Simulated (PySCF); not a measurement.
# SiI4 (SMILES I[Si](I)(I)I): levels of theory compared

Wanted: a comparison of 6 runs (HF/STO-3G, HF/def2-SVP, HF/3-21G, PBE0/def2-SVP, B3LYP/def2-SVPD, CCSD/def2-SVP) of SiI4. The job is set up through a Python script.

The results are computed with PySCF 2.14.0.

1 further run of the same task is left out (set aside as unsound or not needed).

### 1 The molecule

SiI4: 5 atoms, total charge 0, spin state singlet. SMILES: `I[Si](I)(I)I`. The coordinates come from a PBE0-D4/def2-TZVP relaxation.

Bond lengths: I1–Si2 2.428 Å, Si2–I3 2.428 Å, Si2–I4 2.428 Å, Si2–I5 2.428 Å. Angles: I1–Si2–I3 109.5°, I1–Si2–I4 109.5°, I1–Si2–I5 109.5°, I3–Si2–I4 109.5°, I3–Si2–I5 109.5°, I4–Si2–I5 109.5°.

### 2 Energy and forces at HF/STO-3G (run 1)

Input file input.xyz:

```xyz
5
I4Si
I     -1.170950     0.013800     2.127270
Si     0.000000     0.000000     0.000000
I      2.057060    -1.272080     0.216610
I     -1.409190    -1.021940    -1.693050
I      0.523090     2.280220    -0.650830
```

Input file run.py:

```python
# I[Si](I)(I)I
import pyscf.grad
from pyscf import gto, scf

molecule = gto.M(
    atom='input.xyz',
    basis='sto-3g',
    verbose=4,
    max_memory=1860,
    charge=0,
)

mf = scf.RHF(molecule)
mf.conv_tol = 1e-10
mf.kernel()
if not mf.converged:
    mf = mf.newton().run(mf.mo_coeff, mf.mo_occ)

etot = mf.e_tot
print(f'total energy: {etot:.8f} hartree')
grad = mf.Gradients().kernel()
mf.analyze()
```

Run with:

```sh
$ OMP_NUM_THREADS=1 python run.py
```

Log:

```text
PySCF version 2.14.0

[... 71 lines left out ...]
One-electron Energy =               -43945.802469912123343
[... 16 lines left out ...]
MO #12  energy= -168.472018468961  occ= 2
[... 14 lines left out ...]
MO #27  energy= -32.5743955256828  occ= 2
[... 14 lines left out ...]
MO #42  energy= -23.3896201872468  occ= 2
[... 14 lines left out ...]
MO #57  energy= -23.3863134623738  occ= 2
[... 14 lines left out ...]
MO #72  energy= -5.17684231688352  occ= 2
[... 14 lines left out ...]
MO #87  energy= -1.99227056571197  occ= 2
[... 14 lines left out ...]
MO #102 energy= -0.525653166532597 occ= 2
[... 14 lines left out ...]
MO #117 energy= 0.271685640913334  occ= 0
[... 125 lines left out ...]
Dipole moment(X, Y, Z, Debye): -0.00002, -0.00000,  0.00000
```

Run time: 69 s. Hardware: 1 thread of Intel Xeon at 2.50GHz (Skylake/Cascade Lake), shared host; peak memory 0.3 GiB.

### 3 Energy and gradient at HF/def2-SVP (core potential) (run 2)

Input file run.py:

```python
# I[Si](I)(I)I
from pyscf import gto

molecule = gto.Mole()
molecule.atom = [
    ('I', (-1.170950, 0.013800, 2.127270)),
    ('Si', (0.000000, -0.000000, 0.000000)),
    ('I', (2.057060, -1.272080, 0.216610)),
    ('I', (-1.409190, -1.021940, -1.693050)),
    ('I', (0.523090, 2.280220, -0.650830)),
]
molecule.charge = 0
molecule.ecp = {'I': 'def2-svp'}
molecule.verbose = 3
molecule.max_memory = 1860
molecule.spin = 0
molecule.basis = 'def2-svp'
molecule.build()

calc0 = molecule.RHF()
calc0.conv_tol = 1e-10
calc0.kernel()
if not calc0.converged:
    calc0 = calc0.newton().run(calc0.mo_coeff, calc0.mo_occ)

etot = calc0.e_tot
print(f'total energy: {etot:.8f} hartree')
grad = calc0.nuc_grad_method().kernel()
dip = calc0.dip_moment()
pop, q = calc0.mulliken_pop()
```

Run with:

```sh
$ OMP_NUM_THREADS=1 python run.py
```

Log:

```text
converged SCF energy = -1475.60082919932
total energy: -1475.60082920 hartree
[... 8 lines left out ...]
Dipole moment(X, Y, Z, Debye): -0.00002, -0.00000,  0.00000
[... 128 lines left out ...]
charge of    4I =     -0.12613
```

Wall time 82 s (1 thread of Intel Xeon at 2.50GHz (Skylake/Cascade Lake), shared host); peak memory 0.33 GiB.

Run 3 isn't shown in full; the table further down has it.

### 4 Energy and forces at PBE0/def2-SVP (core potential) (run 4)

Input file run.py:

```python
from pyscf import gto, dft

mol = gto.M(
    atom='''
I     -2.212775     0.026078     4.019958
Si     0.000000     0.000000     0.000000
I      3.887280    -2.403883     0.409334
I     -2.662983    -1.931187    -3.199401
I      0.988497     4.308991    -1.229890
''',
    unit='bohr',
    max_memory=1860,
    basis='def2-svp',
    verbose=4,
    ecp={'I': 'def2-svp'},
)

calc0 = dft.RKS(mol, xc='pbe0')
calc0.grids.level = 5
calc0.conv_tol = 1e-10
calc0.kernel()
if not calc0.converged:
    calc0 = calc0.newton().run(calc0.mo_coeff, calc0.mo_occ)

etot = calc0.e_tot
print('E = %.10f Eh' % etot)
grad = calc0.nuc_grad_method().kernel()
calc0.analyze()
```

Run with:

```sh
$ OMP_NUM_THREADS=1 python run.py
```

Log:

```text
PySCF version 2.14.0

[... 72 lines left out ...]
converged SCF energy = -1480.29633343204
[... 31 lines left out ...]
MO #10  energy= -4.93334746449336  occ= 2
[... 15 lines left out ...]
MO #26  energy= -1.9565144464345   occ= 2
[... 15 lines left out ...]
MO #42  energy= -0.775688931490168 occ= 2
[... 15 lines left out ...]
MO #58  energy= -0.0959834005448386 occ= 0
[... 15 lines left out ...]
MO #74  energy= 0.370958268042145  occ= 0
[... 15 lines left out ...]
MO #90  energy= 0.475722590383409  occ= 0
[... 15 lines left out ...]
MO #106 energy= 0.94122077333671   occ= 0
[... 15 lines left out ...]
MO #122 energy= 55.990397427858    occ= 0
[... 130 lines left out ...]
Dipole moment(X, Y, Z, Debye): -0.00001,  0.00000,  0.00000
```

Run time: 2.4 min. Hardware: 1 thread of Intel Xeon at 2.50GHz (Skylake/Cascade Lake), shared host; peak memory 1.3 GiB.

Run 5 isn't shown in full; the table further down has it.

### 5 A single-point energy at CCSD/def2-SVP (core potential) (run 6)

Input file input.py:

```python
from pyscf import gto, scf, cc

system = gto.Mole()
system.atom = [
    ('I', (-1.170950, 0.013800, 2.127270)),
    ('Si', (0.000000, -0.000000, 0.000000)),
    ('I', (2.057060, -1.272080, 0.216610)),
    ('I', (-1.409190, -1.021940, -1.693050)),
    ('I', (0.523090, 2.280220, -0.650830)),
]
system.ecp = {'I': 'def2-svp'}
system.verbose = 4
system.spin = 0
system.charge = 0
system.basis = 'def2-svp'
system.max_memory = 1860
system.build()

mf = scf.RHF(system)
mf.conv_tol = 1e-10
mf.kernel()
if not mf.converged:
    mf = mf.newton().run(mf.mo_coeff, mf.mo_occ)

mycc = cc.CCSD(mf, frozen=21)
mycc.kernel()
energy = mycc.e_tot
print('Final energy', energy)
dip = mf.dip_moment()
pop, q = mf.mulliken_pop()
```

Run with:

```sh
$ OMP_NUM_THREADS=1 python input.py
```

Log:

```text
PySCF version 2.14.0

[... 59 lines left out ...]
converged SCF energy = -1475.60082919932
[... 12 lines left out ...]
Init t2, MP2 energy = -1476.16742599426  E_corr(MP2) -0.566596794939747
[... 11 lines left out ...]
CCSD converged
[... 1 line left out ...]
Final energy -1476.1914139071353
Dipole moment(X, Y, Z, Debye): -0.00002, -0.00000,  0.00000
[... 128 lines left out ...]
charge of    4I =     -0.12613
```

Wall time 2.6 min (1 thread of Intel Xeon at 2.50GHz (Skylake/Cascade Lake), shared host); peak memory 1.3 GiB.

### 6 The series

| run | level | core potential | integration grid | energy (Eh) | dipole moment (D) of the reference | HOMO energy (eV) | LUMO energy (eV) | wall time |
| --- | --- | --- | --- | --- | --- | --- | --- | --- |
| 1 | HF/STO-3G | – | – | -27688.555364 | 0.00 | -8.23 | 3.88 | 69 s |
| 2 | HF/def2-SVP (core potential) | def2-svp | – | -1475.600829 | 0.00 | -10.17 | 0.62 | 82 s |
| 3 | HF/3-21G | – | – | -27836.712314 | 0.00 | -10.31 | 0.11 | 67 s |
| 4 | PBE0/def2-SVP (core potential) | def2-svp | 5 | -1480.296333 | 0.00 | -7.68 | -2.61 | 2.4 min |
| 5 | B3LYP/def2-SVPD (core potential) | def2-svp | 5 | -1480.750418 | 0.00 | -7.44 | -2.95 | 4 min |
| 6 | CCSD/def2-SVP (core potential) | def2-svp | – | -1476.191414 | 0.00 | -10.17 | 0.62 | 2.6 min |

### 7 Summary of results

| quantity | value |
| --- | --- |
| run 6: total energy | -1476.19141 Eh |
| run 6: dipole moment (Hartree–Fock density) | 0.00 D |
| run 6: HOMO energy (Hartree–Fock orbitals) | -10.17 eV |
| run 6: LUMO energy (Hartree–Fock orbitals) | 0.62 eV |
| run 6: HOMO–LUMO gap (Hartree–Fock orbitals) | 10.79 eV |
| run 6: correlation energy (21 core orbitals frozen) | -590.6 mEh |
| run 6: T1 diagnostic | 0.007 |

What this shows: Over runs 1, 2, 3, 4, 5 the HOMO–LUMO gap runs from 4.49 eV (B3LYP/def2-SVPD) to 12.12 eV (HF/STO-3G). The two ends differ in method and basis and core potential. Totals of different functionals can't be ranked against each other. Some runs of one species differ in core potentials or relativity; totals across that change don't compare. In run 1 the basis is minimal, so the values are rough. In runs 1, 3 relativity is left out where basis or elements ask for it. All runs together took 13 min, the longest 4 min.
